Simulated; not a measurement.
This script drives the program through its Python package.

`ch5alfno_bde.py`:
```python
import dft as az

SETTINGS = {
    "basis": "cc-pVDZ",
    "functional": "r2scan0",
}


def single_point(molecule, charge=0, unpaired=0):
    calc = (
        molecule.calculation()
        .basis(gaussian=SETTINGS["basis"])
        .functional(SETTINGS["functional"])
    )
    if charge:
        calc = calc.charge(charge)
    if unpaired:
        calc = calc.spin("collinear", total=unpaired)
    report = calc.run(threads=1, backend="cpu").report
    if report["published_state_doubts"]:
        print("  doubts:", report["published_state_doubts"])
    return report["free_energy_ev"]

GEOMETRY = """
N    -1.71560   -0.82770   -1.21220
Al   -0.57990   -1.02470    0.25190
O     1.13760   -0.40500    0.12960
C     1.30630    0.93540    0.58210
F     2.54120    1.35580    0.47800
H    -1.78970    0.25740   -1.42770
H    -1.29150   -1.24310   -2.04350
H    -1.05360   -1.71110    1.58170
H     0.92100    1.02380    1.69230
H     0.60740    1.58820   -0.02920
"""

def without(molecule, index):
    rest = az.Crystal.molecule()
    for i, site in enumerate(molecule.cartesian_sites):
        if i != index:
            rest = rest.atom(site.symbol, site.position_ang)
    return rest


def main() -> None:
    ch5alfno = az.Crystal.molecule()
    for line in GEOMETRY.strip().splitlines():
        symbol, *xyz = line.split()
        ch5alfno = ch5alfno.atom(symbol, [float(v) for v in xyz])

    whole = single_point(ch5alfno, 0)
    hydrogen = single_point(az.Crystal.molecule().atom("H", (0, 0, 0)), 0, 1)
    print(f"E(molecule) = {whole:.5f} eV, E(H) = {hydrogen:.5f} eV")
    for index in [6, 7, 9]:
        radical = single_point(without(ch5alfno, index), 0, 1)
        print(f"H{index}: homolysis {23.060548 * (radical + hydrogen - whole):.1f} kcal/mol")
        anion = single_point(without(ch5alfno, index), -1)
        print(f"H{index}: loss of a proton {23.060548 * (anion - whole):.1f} kcal/mol")


if __name__ == "__main__":
    main()
```

It is started by `python ch5alfno_bde.py`. How long does it take on 1 thread of Arm Neoverse V1 (shared host), and how much memory does it need?

It took about 70 s, with a peak of 0.35 GiB, for 8 runs of the engine.

Output of `python ch5alfno_bde.py`:
```text
E(molecule) = -13964.79652 eV, E(H) = -13.58463 eV
H6: homolysis 107.1 kcal/mol
H6: loss of a proton 391.5 kcal/mol
H7: homolysis 82.9 kcal/mol
H7: loss of a proton 376.2 kcal/mol
H9: homolysis 94.8 kcal/mol
H9: loss of a proton 432.1 kcal/mol
```

Reading the output:
- Total energies depend on the basis set; only differences at equal settings carry meaning.
- The geometry is a force-field or estimated start, not a minimum of this method, and the basis set is short of its limit. All parts are taken at fixed geometry, without zero-point energy.
- Anions want diffuse functions, which this basis lacks.

(Lines on the test bed's own set-up are left out of the output.)
